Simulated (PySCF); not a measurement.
**Helium: the same states on changed settings**

These states were run before on sound settings. What differs here: radial step 0.5 in ln r (0.13 in the sound run), unsound on purpose. What does it move?

Program: PySCF 2.14.0. Level of theory: unrestricted determinants in a Gaussian basis, no spin-orbit coupling in the energies. These are calculated values, not measurements, unless marked.

## Step 1: Starting point

- Element: helium (Z = 2)
- Basis: Sapporo-DZP-2012 (2s1p, 5 functions)
- Hamiltonian: the spin-free X2C one-electron Hamiltonian (Gaussian nucleus)
- State 1: He: 1s2, closed-shell 1S
- State 2: He⁺: 1s1, 2S determinant
- Methods: BP86, MN15

Outer shells as boxes (Hund's rule):

He 1s2
```
1s [↑↓]
```

He+ 1s1
```
1s [↑ ]
```

The sound run (Sapporo-DZP-2012, scalar relativity by spin-free X2C-1e, symmetry-adapted start, fine grid, valence correlation) gave:

| species | method | energy (hartree) |
| --- | --- | --- |
| He | UHF | -2.85525 |
| He | BP86 | -2.89821 |
| He | MN15 | -2.91031 |
| He | MP2 (valence) | -2.88252 |
| He | CCSD(T) (valence) | -2.88970 |
| He⁺ | UHF | -1.99374 |
| He⁺ | BP86 | -1.98750 |
| He⁺ | MN15 | -1.99694 |

One driver process ran all states and methods and kept the integrals in memory. Each run is shown as a PySCF script that sums up its settings (the driver passes frozen orbitals as a list and adds second-order terms of double hybrids); the logs are those of the runs themselves. The driver starts from symmetry-adapted Hartree-Fock orbitals, holds the occupation by maximum overlap and uses a logarithmic radial grid for functionals, so a plain start would take other cycles.

It was started by

```console
$ OMP_NUM_THREADS=1 python atomrun2.py TASK.json OUT
```

The grid is set inside the driver, so the scripts do not show it: radial step 0.5 in ln r (0.13 in the sound run).

## Step 2: Changed run, He, method by method

#### BP86

The input, input.py:

```python
from pyscf import gto, scf, dft, mp, cc
import basis_set_exchange as bse
mol = gto.M(atom="He 0 0 0", charge=0, spin=0, symmetry="D2h",
            basis=gto.basis.parse(bse.get_basis("Sapporo-DZP-2012", elements=["He"], fmt="nwchem", header=False)),
            nucmod="G")
mf = dft.UKS(mol, xc="B88,P86").sfx2c1e()
mf.irrep_nelec = {'Ag': (1, 1)}
mf.kernel()
```

The program printed:

```text
damping factor = 0
level_shift factor = 0
DIIS = <class 'pyscf.scf.diis.CDIIS'>
diis_start_cycle = 1
diis_space = 10
diis_damp = 0
SCF conv_tol = 1e-09
SCF conv_tol_grad = None
number electrons alpha = 1  beta = 1
XC functionals = B88,P86
    A. D. Becke.,  Phys. Rev. A 38, 3098 (1988)
    J. P. Perdew.,  Phys. Rev. B 33, 8822 (1986)
cycle= 1 E= -2.8978448028703  delta_E= -8.32e-06  |g|= 0.00155  |ddm|= 0.00509
cycle= 2 E= -2.89784576965795  delta_E= -9.67e-07  |g|= 0.000529  |ddm|= 0.00173
cycle= 3 E= -2.89784589672197  delta_E= -1.27e-07  |g|= 4e-09  |ddm|= 0.000441
cycle= 4 E= -2.89784589672197  delta_E= 2.66e-15  |g|= 2.47e-09  |ddm|= 1.28e-09
converged SCF energy = -2.89784589672197  <S^2> = 0  2S+1 = 1
```

It took 0.02 s on 1 thread of Neoverse-V1, shared host, the integrals not counted.

The occupied shells:

| shell | electrons | mean orbital energy (eV) | spread (eV) | rms radius (bohr) |
| --- | --- | --- | --- | --- |
| 1s | 2 | -15.544 | 0 | 1.08 |

⟨S²⟩ = 0.000, ⟨L²⟩ = 0.00.

#### MN15

input.py, as changed from the run before:

```diff
@@ -5,3 +5,3 @@
             nucmod="G")
-mf = dft.UKS(mol, xc="B88,P86").sfx2c1e()
+mf = dft.UKS(mol, xc="MN15").sfx2c1e()
 mf.irrep_nelec = {'Ag': (1, 1)}
```

The program printed:

```text
damping factor = 0
level_shift factor = 0
DIIS = <class 'pyscf.scf.diis.CDIIS'>
diis_start_cycle = 1
diis_space = 10
diis_damp = 0
SCF conv_tol = 1e-09
SCF conv_tol_grad = None
number electrons alpha = 1  beta = 1
XC functionals = MN15
    H. S. Yu, X. He, S. L. Li, and D. G. Truhlar.,  Chem. Sci. 7, 5032-5051 (2016)
    H. S. Yu, X. He, S. L. Li, and D. G. Truhlar.,  Chem. Sci. 7, 5032-5051 (2016)
cycle= 1 E= -2.91180450221278  delta_E= -8.35e-07  |g|= 0.000273  |ddm|= 0.00136
cycle= 2 E= -2.91180453379415  delta_E= -3.16e-08  |g|= 5.3e-05  |ddm|= 0.000264
cycle= 3 E= -2.91180453503579  delta_E= -1.24e-09  |g|= 4.52e-11  |ddm|= 4.3e-05
cycle= 4 E= -2.91180453503579  delta_E= -1.33e-15  |g|= 2.62e-11  |ddm|= 1.55e-11
converged SCF energy = -2.91180453503579  <S^2> = 0  2S+1 = 1
```

Time after the integrals: 0.03 s (1 thread of Neoverse-V1, shared host).

## Step 3: Changed run, He⁺

#### BP86

The input, input.py:

```python
from pyscf import gto, scf, dft, mp, cc
import basis_set_exchange as bse
mol = gto.M(atom="He 0 0 0", charge=1, spin=1, symmetry="D2h",
            basis=gto.basis.parse(bse.get_basis("Sapporo-DZP-2012", elements=["He"], fmt="nwchem", header=False)),
            nucmod="G")
mf = dft.UKS(mol, xc="B88,P86").sfx2c1e()
mf.irrep_nelec = {'Ag': (1, 0)}
mf.kernel()
```

The program printed:

```text
damping factor = 0
level_shift factor = 0
DIIS = <class 'pyscf.scf.diis.CDIIS'>
diis_start_cycle = 1
diis_space = 10
diis_damp = 0
SCF conv_tol = 1e-09
SCF conv_tol_grad = None
number electrons alpha = 1  beta = 0
XC functionals = B88,P86
    A. D. Becke.,  Phys. Rev. A 38, 3098 (1988)
    J. P. Perdew.,  Phys. Rev. B 33, 8822 (1986)
cycle= 1 E= -1.98729547562336  delta_E= -0.00014  |g|= 0.000898  |ddm|= 0.0177
cycle= 2 E= -1.98729587933509  delta_E= -4.04e-07  |g|= 4.84e-05  |ddm|= 0.000946
cycle= 3 E= -1.98729588051043  delta_E= -1.18e-09  |g|= 3.85e-10  |ddm|= 4.84e-05
cycle= 4 E= -1.98729588051043  delta_E=    0  |g|= 2.02e-10  |ddm|= 1.82e-10
converged SCF energy = -1.98729588051043  <S^2> = 0.75  2S+1 = 2
```

It took 0.02 s on 1 thread of Neoverse-V1, shared host, the integrals not counted.

The occupied shells:

| shell | electrons | mean orbital energy (eV) | spread (eV) | rms radius (bohr) |
| --- | --- | --- | --- | --- |
| 1s α | 1 | -41.911 | 0 | 0.894 |

⟨S²⟩ = 0.750, ⟨L²⟩ = 0.00.

For one electron the Hartree and exchange-correlation energies should cancel; what remains is the self-interaction error.

#### MN15

input.py, as changed from the run before:

```diff
@@ -5,3 +5,3 @@
             nucmod="G")
-mf = dft.UKS(mol, xc="B88,P86").sfx2c1e()
+mf = dft.UKS(mol, xc="MN15").sfx2c1e()
 mf.irrep_nelec = {'Ag': (1, 0)}
```

The program printed:

```text
damping factor = 0
level_shift factor = 0
DIIS = <class 'pyscf.scf.diis.CDIIS'>
diis_start_cycle = 1
diis_space = 10
diis_damp = 0
SCF conv_tol = 1e-09
SCF conv_tol_grad = None
number electrons alpha = 1  beta = 0
XC functionals = MN15
    H. S. Yu, X. He, S. L. Li, and D. G. Truhlar.,  Chem. Sci. 7, 5032-5051 (2016)
    H. S. Yu, X. He, S. L. Li, and D. G. Truhlar.,  Chem. Sci. 7, 5032-5051 (2016)
cycle= 1 E= -1.99702315980383  delta_E= -0.000691  |g|= 0.000281  |ddm|= 0.0362
cycle= 2 E= -1.99702319696278  delta_E= -3.72e-08  |g|= 2.92e-06  |ddm|= 0.000264
cycle= 3 E= -1.99702319696677  delta_E= -3.99e-12  |g|= 6.31e-11  |ddm|= 2.71e-06
converged SCF energy = -1.99702319696677  <S^2> = 0.75  2S+1 = 2
```

It took 0.02 s on 1 thread of Neoverse-V1, shared host, the integrals not counted.

For one electron the Hartree and exchange-correlation energies should cancel; what remains is the self-interaction error.

## Step 4: Against the sound run

| species | method | converged | energy less sound run (eV) |
| --- | --- | --- | --- |
| He | BP86 | yes | +0.0100 |
| He | MN15 | yes | -0.0406 |
| He⁺ | BP86 | yes | +0.0056 |
| He⁺ | MN15 | yes | -0.0022 |

Ionisation energy of He:

| method | sound run (eV) | changed run (eV) | shift (eV) |
| --- | --- | --- | --- |
| UHF | 23.443 | 23.443 | +0.000 |
| BP86 | 24.782 | 24.777 | -0.004 |
| MN15 | 24.854 | 24.892 | +0.038 |

## Step 5: Results

```
                                 quantity                                            value
                                   change  radial step 0.5 in ln r (0.13 in the sound run)
                           runs converged                                           4 of 4
largest shift of a converged total energy                                        0.0406 eV
   largest shift of the ionisation energy                                 +0.038 eV (MN15)
```

What this shows: The ionisation energy moves by up to 0.04 eV, at MN15. A coarse radial grid mis-integrates the density and the exchange-correlation energy, with errors of either sign; Hartree-Fock needs no grid. The setting is unsound on purpose, so these numbers are no properties of the atom.
